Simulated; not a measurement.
**TaBr (element-swapped structure): how the settings move a single-point run**

Question: which choices in the input matter for TaBr (element-swapped structure)?

Program: an electronic-structure code. Level of theory: reference: DFT PBE, plane waves, PAW, scalar-relativistic, no spin polarisation. These are calculated values, not measurements.

## 1. The starting structure

Symmetry: P4/mmm, No. 123, tetragonal system. Conventional cell: a = 3.272 Å, b = 3.272 Å, c = 3.444 Å, α = 90.00°, β = 90.00°, γ = 90.00°. Around Br (site symmetry 4/mmm) lie 8 Ta at 2.88 Å. Ta (site symmetry 4/mmm) has 8 Br at 2.88 Å and 4 Ta at 3.27 Å as nearest neighbours.

As a file:

```cif
data_structure
_symmetry_space_group_name_H-M 'P4/mmm'
_symmetry_Int_Tables_number 123
_cell_length_a 3.2725
_cell_length_b 3.2725
_cell_length_c 3.4435
_cell_angle_alpha 90.000
_cell_angle_beta 90.000
_cell_angle_gamma 90.000
_cell_volume 36.88
loop_
_atom_site_label
_atom_site_type_symbol
_atom_site_symmetry_multiplicity
_atom_site_Wyckoff_symbol
_atom_site_fract_x
_atom_site_fract_y
_atom_site_fract_z
_atom_site_occupancy
Br1 Br 1 d 0.50000 0.50000 0.50000 1
Ta1 Ta 1 a 0.00000 0.00000 0.00000 1
```

## 2. Baseline

Contents of input.yaml:

```yaml
crystal:
  lattice:
    - [4.627947, 0.0, 0.0]
    - [0.0, 4.627947, 0.0]
    - [0.0, 0.0, 3.443543]
  atoms:
    - { symbol: Br, position: [0.0, 0.5, 0.5] }
    - { symbol: Br, position: [0.5, 0.0, 0.5] }
    - { symbol: Ta, position: [0.0, 0.0, 0.0] }
    - { symbol: Ta, position: [0.5, 0.5, 0.0] }
  symmetry: { tolerance: 0.0003 }
kpoints:
  mp_grid: { grid: [4, 4, 5], shift: [0, 0, 0] }
magnetization:
  spin_polarized: false
scf:
  occupations: { method: methfessel_paxton, width: 0.1496 }
hamiltonian:
  pseudopotentials: { kind: paw }
  xc: pbe
basis:
  ecutwfc: 420
output:
  forces: true
  stress: true
  eigenvalues: true
  write_density: true
  write_potential: true
  elf: true
  volumetric_format: npy
```

The run is started by

```bash
> dft run input.yaml --threads 1 --pin off --max-ram 2560MiB --backend cpu --events-out ev --progress --plain --runs-dir out
```

The log of the run, cut to the lines that bear on the results:

```text
Warning: RAYON_NUM_THREADS=1 ignored (pool sized by the plan → 1); use --threads N
[...]
Pseudopotentials: kind: paw
Pseudopotential: Br, paw, valence charge 7, recommended cutoff 420 eV (normal), Br.paw
Pseudopotential: Ta, paw, valence charge 13, recommended cutoff 420 eV (normal), Ta.paw
Functional definition: PBE
[...]
Crystal: 4 atoms, lattice volume = 73.753 Å³
Basis set: ecut = 420 eV, 1435 PW (Γ), exchange–correlation on 64×64×48 points (8 copies of the dense FFT grid, shifted against one another)
Bands: 24, of which v1, the nominal top of the filled ones, is band 20 counted from 1 (19 counted from 0)
Symmetry: 32 space group operations
Space group: P4/mmm (ITA 123), of the structure as read, at distance tolerance 1.3e-3 Å
k-points: 18 of 80
[...]
SCF iter   1: F=—  HF=-25426.745929 eV  |F-HF|=—  |Δ(HF+E_count)|=         —  Δρ=8.39e-3  dr2=4.79e-2  ethr=1.77e-3  ⟨swp⟩=6.2  Hψ=4224  notcnv=0
[...]
SCF iter   6: F=-25426.739527 eV  HF=-25426.739527 eV  |F-HF|=1.27e-9  |Δ(HF+E_count)|=   1.04e-7  S|Δr|=    0.00e0  Δρ=3.19e-6  dr2=6.67e-9  ethr=2.50e-10  ⟨swp⟩=13.4  Hψ=3647  notcnv=0
[...]
SCF converged after 6 iterations
Stability not checked: this state was not tested for a lower state beside it, because cold or Methfessel-Paxton smearing, or corrected tetrahedra, fill the levels in a way that the test cannot read (fill_not_monotonic; see scf.lower_state_search)
Free energy (F): -25426.739527 eV
[...]
E sigma→0 (E₀):  -25426.736726 eV
Entropy (-TS):   -0.011202 eV (-2.801 meV/atom)
Fermi energy:    16.088494 eV
[...]
--- Forces (eV/Å), atoms counted from 1 ---
  atom   1  Br     0.00000000     0.00000000    -0.00000000
  atom   2  Br     0.00000000    -0.00000000    -0.00000000
  atom   3  Ta     0.00000000     0.00000000    -0.00000000
  atom   4  Ta     0.00000000     0.00000000    -0.00000000
[...]
--- Stress (GPa, compression-positive) ---
       -1.685994      -0.000000       0.000000
        0.000000      -1.685994       0.000000
        0.000000       0.000000      -4.138073
  P = ⅓ Tr σ = -2.5034 GPa (-25.034 kbar)
--- Band table (eV; the first three rows and the last of 18) ---
[...]
```

Run time: 2.1 s. Hardware: 1 thread of Intel Xeon Platinum 8488C (Sapphire Rapids), shared host; peak memory 0.4 GiB.

## 3. Changed: dispersion d3bjatm, ecutrho_ratio 9

Changes to input.yaml since step 2:

```diff
@@ -20,4 +20,6 @@
   xc: pbe
+  dispersion: d3bjatm
 basis:
   ecutwfc: 420
+  ecutrho_ratio: 9
 output:
```

The run is started by

```bash
> dft run input.yaml --threads 1 --pin off --max-ram 2560MiB --backend cpu --events-out ev --progress --plain --runs-dir out
```

The log of the run, cut to the lines that bear on the results:

```text
Warning: RAYON_NUM_THREADS=1 ignored (pool sized by the plan → 1); use --threads N
[...]
[... 4 set-up lines as earlier in the session ...]
[...]
Crystal: 4 atoms, lattice volume = 73.753 Å³
Basis set: ecut = 420 eV, 1435 PW (Γ), exchange–correlation on 96×96×72 points (8 copies of the dense FFT grid, shifted against one another)
Bands: 24, of which v1, the nominal top of the filled ones, is band 20 counted from 1 (19 counted from 0)
[... 2 set-up lines as earlier in the session ...]
k-points: 18 of 80
[...]
SCF iter   1: F=—  HF=-25428.626436 eV  |F-HF|=—  |Δ(HF+E_count)|=         —  Δρ=8.40e-3  dr2=4.79e-2  ethr=1.77e-3  ⟨swp⟩=6.2  Hψ=4227  notcnv=0
[...]
SCF converged after 6 iterations
Stability not checked: this state was not tested for a lower state beside it, because cold or Methfessel-Paxton smearing, or corrected tetrahedra, fill the levels in a way that the test cannot read (fill_not_monotonic; see scf.lower_state_search)
Free energy (F): -25428.619974 eV
[...]
E sigma→0 (E₀):  -25428.617173 eV
Entropy (-TS):   -0.011202 eV (-2.801 meV/atom)
Fermi energy:    16.088492 eV
[...]
--- Forces (eV/Å), atoms counted from 1 ---
  atom   1  Br     0.00000000    -0.00000000    -0.00000000
  atom   2  Br     0.00000000     0.00000000    -0.00000000
  atom   3  Ta     0.00000000     0.00000000     0.00000000
  atom   4  Ta     0.00000000     0.00000000     0.00000000
[...]
--- Stress (GPa, compression-positive) ---
       -5.543979       0.000000       0.000000
        0.000000      -5.543979       0.000000
        0.000000       0.000000      -7.952638
  P = ⅓ Tr σ = -6.3469 GPa (-63.469 kbar)
--- Band table (eV; the first three rows and the last of 18) ---
[...]
```

It took 2.5 s on 1 thread of Intel Xeon Platinum 8488C (Sapphire Rapids), shared host; peak memory 0.45 GiB.

The energy moves by -470.1 meV/atom, nearly all of it the dispersion term itself (-470.1 meV/atom); that offset belongs to the model and is no gain or loss of stability; the pressure goes from -2.5 to -6.3 GPa.

## 4. Changed: mp_grid.grid [1, 1, 2], occupations.width 0.2, scf.algorithm density_mixing

Changes to input.yaml since step 2:

```diff
@@ -12,3 +12,3 @@
 kpoints:
-  mp_grid: { grid: [4, 4, 5], shift: [0, 0, 0] }
+  mp_grid: { grid: [1, 1, 2], shift: [0, 0, 0] }
 magnetization:
@@ -16,3 +16,4 @@
 scf:
-  occupations: { method: methfessel_paxton, width: 0.1496 }
+  occupations: { method: methfessel_paxton, width: 0.2 }
+  algorithm: density_mixing
 hamiltonian:
@@ -26,5 +27 @@
   eigenvalues: true
-  write_density: true
-  write_potential: true
-  elf: true
-  volumetric_format: npy
```

The run is started by

```bash
> dft run input.yaml --threads 1 --pin off --max-ram 2560MiB --backend cpu --events-out ev --progress --plain --runs-dir out
```

The log of the run, cut to the lines that bear on the results:

```text
Warning: RAYON_NUM_THREADS=1 ignored (pool sized by the plan → 1); use --threads N
[...]
[... 4 set-up lines as earlier in the session ...]
[...]
Crystal: 4 atoms, lattice volume = 73.753 Å³
Basis set: ecut = 420 eV, 1435 PW (Γ), exchange–correlation on 64×64×48 points (8 copies of the dense FFT grid, shifted against one another)
Bands: 24, of which v1, the nominal top of the filled ones, is band 20 counted from 1 (19 counted from 0)
[... 2 set-up lines as earlier in the session ...]
k-points: 2
[...]
SCF iter   1: F=—  HF=-25430.360289 eV  |F-HF|=—  |Δ(HF+E_count)|=         —  Δρ=2.82e-2  dr2=8.30e-1  ethr=1.77e-3  ⟨swp⟩=6.0  Hψ=210  notcnv=0
[...]
Free energy (F): -25430.098404 eV
[...]
E sigma→0 (E₀):  -25430.098404 eV
Fermi energy:    16.021823 eV
Step filling:    the computed levels leave a gap of 2.0164 eV = 10.1 smearing widths at the electron count; against every level under it full and every level over it empty, smearing changes F+E_penalty+E_count by +7.06e-10 meV and its σ→0 estimate by -8.43e-9 meV
[...]
--- Forces (eV/Å), atoms counted from 1 ---
  atom   1  Br     0.00000000    -0.00000000     0.00000000
  atom   2  Br     0.00000000     0.00000000    -0.00000000
  atom   3  Ta     0.00000000     0.00000000    -0.00000000
  atom   4  Ta     0.00000000     0.00000000    -0.00000000
[...]
--- Stress (GPa, compression-positive) ---
      -17.019235       0.000000       0.000000
       -0.000000     -17.019235       0.000000
        0.000000       0.000000      30.991630
  P = ⅓ Tr σ = -1.0156 GPa (-10.156 kbar)
--- Band table (eV) ---
[... band rows left out ...]
[...]
```

Wall time 0.55 s (1 thread of Intel Xeon Platinum 8488C (Sapphire Rapids), shared host); peak memory 0.34 GiB.

Changing the k-point mesh, smearing and solver moves the energy by -840.4 meV/atom (σ→0 values), and the pressure goes from -2.5 to -1.0 GPa. More than one kind of setting changed, and this run alone doesn't tell their shares apart. The variant is not converged in its settings.

## 5. Variant: hubbard.sites [{species: Ta, l: d, u_eff: 5.0}], hubbard.double_counting amf

Changes to input.yaml since step 2:

```diff
@@ -20,2 +20,3 @@
   xc: pbe
+  hubbard: { sites: [{ species: Ta, l: d, u_eff: 5.0 }], double_counting: amf }
 basis:
@@ -26,5 +27 @@
   eigenvalues: true
-  write_density: true
-  write_potential: true
-  elf: true
-  volumetric_format: npy
```

The run is started by

```bash
> dft run input.yaml --threads 1 --pin off --max-ram 2560MiB --backend cpu --events-out ev --progress --plain --runs-dir out
```

The log of the run, cut to the lines that bear on the results:

```text
Warning: RAYON_NUM_THREADS=1 ignored (pool sized by the plan → 1); use --threads N
Br: projections on atomic orbitals take those of the free atom [Ar 3d10] 4s2 4p5, of charge +0.00 (hamiltonian.pseudopotentials.projection_atoms); the dataset's partial waves leave at most 2.8e-6 of an orbital's norm unspanned inside its sphere
Ta: projections on atomic orbitals take those of the free atom [Kr 4d10 4f14] 5s2 5p6 5d3 6s2, of charge +0.00 (hamiltonian.pseudopotentials.projection_atoms); the dataset's partial waves leave at most 6.0e-5 of an orbital's norm unspanned inside its sphere
[...]
[... 4 set-up lines as earlier in the session ...]
[...]
Crystal: 4 atoms, lattice volume = 73.753 Å³
[...]
Stability not checked: this state was not tested for a lower state beside it, because cold or Methfessel-Paxton smearing, or corrected tetrahedra, fill the levels in a way that the test cannot read (fill_not_monotonic; see scf.lower_state_search)
Free energy (F): -25428.623478 eV
[...]
E sigma→0 (E₀):  -25428.622682 eV
Entropy (-TS):   -0.003186 eV (-0.796 meV/atom)
Fermi energy:    16.488582 eV
[...]
DFT+U double counting: amf (around mean field; hamiltonian.hubbard.double_counting)
--- Forces (eV/Å), atoms counted from 1 ---
  atom   1  Br     0.00000000     0.00000000     0.00000000
  atom   2  Br     0.00000000     0.00000000     0.00000000
  atom   3  Ta     0.00000000     0.00000000     0.00000000
  atom   4  Ta     0.00000000     0.00000000     0.00000000
[...]
--- Stress (GPa, compression-positive) ---
       11.117806      -0.000000       0.000000
       -0.000000      11.117806       0.000000
        0.000000       0.000000      13.280129
  P = ⅓ Tr σ = 11.8386 GPa (118.386 kbar)
--- Band table (eV; the first three rows and the last of 18) ---
[...]
Occupation matrices written to <dir>
```

Run time: 3.4 s. Hardware: 1 thread of Intel Xeon Platinum 8488C (Sapphire Rapids), shared host; peak memory 0.41 GiB.

Changing the Hubbard U moves the energy by -471.0 meV/atom, and the pressure goes from -2.5 to 11.8 GPa. The U term adds an energy of its own, so the shift says nothing about which run is better.

## 6. Changing settings: mp_grid.grid [2, 2, 2], occupations.width 0.3, chi_scale 0.3

Changes to input.yaml since step 2:

```diff
@@ -12,3 +12,3 @@
 kpoints:
-  mp_grid: { grid: [4, 4, 5], shift: [0, 0, 0] }
+  mp_grid: { grid: [2, 2, 2], shift: [0, 0, 0] }
 magnetization:
@@ -16,3 +16,4 @@
 scf:
-  occupations: { method: methfessel_paxton, width: 0.1496 }
+  occupations: { method: methfessel_paxton, width: 0.3 }
+  initial_density: { chi_scale: 0.3 }
 hamiltonian:
@@ -26,5 +27 @@
   eigenvalues: true
-  write_density: true
-  write_potential: true
-  elf: true
-  volumetric_format: npy
```

The run is started by

```bash
> dft run input.yaml --threads 1 --pin off --max-ram 2560MiB --backend cpu --events-out ev --progress --plain --runs-dir out
```

The log of the run, cut to the lines that bear on the results:

```text
Warning: RAYON_NUM_THREADS=1 ignored (pool sized by the plan → 1); use --threads N
[...]
[... 4 set-up lines as earlier in the session ...]
[...]
Crystal: 4 atoms, lattice volume = 73.753 Å³
Basis set: ecut = 420 eV, 1435 PW (Γ), exchange–correlation on 64×64×48 points (8 copies of the dense FFT grid, shifted against one another)
Bands: 24, of which v1, the nominal top of the filled ones, is band 20 counted from 1 (19 counted from 0)
[... 2 set-up lines as earlier in the session ...]
k-points: 6 of 8
[...]
SCF iter   1: F=—  HF=-25454.241762 eV  |F-HF|=—  |Δ(HF+E_count)|=         —  Δρ=2.79e-1  dr2=1.30e2  ethr=3.10e-3  ⟨swp⟩=5.2  Hψ=598  notcnv=0
[...]
Free energy (F): -25427.525387 eV
[...]
E sigma→0 (E₀):  -25427.504867 eV
Entropy (-TS):   -0.082079 eV (-20.520 meV/atom)
Fermi energy:    15.817604 eV
Step filling:    the computed levels leave a gap of 0.0212 eV = 0.1 smearing widths at the electron count; against every level under it full and every level over it empty, smearing changes F+E_penalty+E_count by -49.493 meV and its σ→0 estimate by -28.973 meV
[...]
--- Forces (eV/Å), atoms counted from 1 ---
  atom   1  Br     0.00000000     0.00000000     0.00000000
  atom   2  Br     0.00000000    -0.00000000     0.00000000
  atom   3  Ta    -0.00000000     0.00000000    -0.00000000
  atom   4  Ta    -0.00000000     0.00000000     0.00000000
[...]
--- Stress (GPa, compression-positive) ---
        4.420062      -0.000000       0.000000
        0.000000       4.420062       0.000000
        0.000000       0.000000      -5.384285
  P = ⅓ Tr σ = 1.1519 GPa (11.519 kbar)
--- Band table (eV; the first three rows and the last of 6) ---
[...]
```

It took 0.95 s on 1 thread of Intel Xeon Platinum 8488C (Sapphire Rapids), shared host; peak memory 0.33 GiB.

Changing the k-point mesh, smearing and start moves the energy by -192.0 meV/atom (σ→0 values), and the pressure goes from -2.5 to 1.2 GPa. More than one kind of setting changed, and this run alone doesn't tell their shares apart. The variant is not converged in its settings.

## 7. All runs together

| run | ending | energy change | pressure (GPa) | gap (eV) | force (eV/Å) | cycles | time |
| --- | --- | --- | --- | --- | --- | --- | --- |
| reference | converged | 0 | -2.5 | 0.00 | 0.00 | 6 | 2.1 s |
| 1: dispersion d3bjatm, ecutrho_ratio 9 | converged | -470.1 meV/atom (offset of the dispersion model) | -6.3 | 0.00 | 0.00 | 6 | 2.5 s |
| 2: mp_grid.grid [1, 1, 2], occupations.width 0.2, scf.algorithm density_mixing | converged | -840.4 meV/atom (σ→0) | -1.0 | 0.00 | 0.00 | 7 | 0.55 s |
| 3: hubbard.sites [{species: Ta, l: d, u_eff: 5.0}], hubbard.double_counting amf | converged | -471.0 meV/atom (U changed: no physical gain or loss) | 11.8 | 0.00 | 0.00 | 11 | 3.4 s |
| 4: mp_grid.grid [2, 2, 2], occupations.width 0.3, chi_scale 0.3 | converged | -192.0 meV/atom (σ→0) | 1.2 | 0.00 | 0.00 | 9 | 0.95 s |

Times don't compare one to one where runs were asked for different outputs or read a saved state (see the inputs); cycles may leave out searches for a lower state.

Residual by cycle in the longest SCF loop of each run; runs are numbered as in the table. The quantity is the density residual dr2, in eV.

| cycle | reference | run 1 | run 2 | run 3 | run 4 |
| --- | --- | --- | --- | --- | --- |
| 1 | 0.0479 | 0.0479 | 0.83 | 14.3 | 130 |
| 2 | 0.0128 | 0.0128 | 0.156 | 1.1 | 29.7 |
| 3 | 3.6e-4 | 3.6e-4 | 0.00644 | 0.155 | 3.18 |
| 4 | 5.2e-6 | 5.1e-6 | 9.1e-5 | 0.116 | 0.14 |
| 5 | 2.0e-7 | 1.9e-7 | 4.9e-6 | 0.0442 | 0.00125 |
| 6 | 6.7e-9 | 6.1e-9 | 2.0e-7 | 0.00918 | 3.7e-4 |
| 7 | - | - | 1.5e-8 | 0.00139 | 4.5e-6 |
| 8 | - | - | - | 1.2e-4 | 2.1e-7 |
| 9 | - | - | - | 6.1e-6 | 2.1e-9 |
| 10 | - | - | - | 8.1e-7 | - |
| 11 | - | - | - | 5.9e-8 | - |

Of the converged runs whose energies compare with the reference's, «mp_grid.grid [1, 1, 2], occupations.width 0.2, scf.algorithm density_mixing» moves the energy most (-840.4 meV/atom). A changed U is a change of model: its shifts are not errors of convergence.

The reference has limits of its own: its mesh is coarse for a cell with so small a gap or none; the structure is made up and not relaxed.
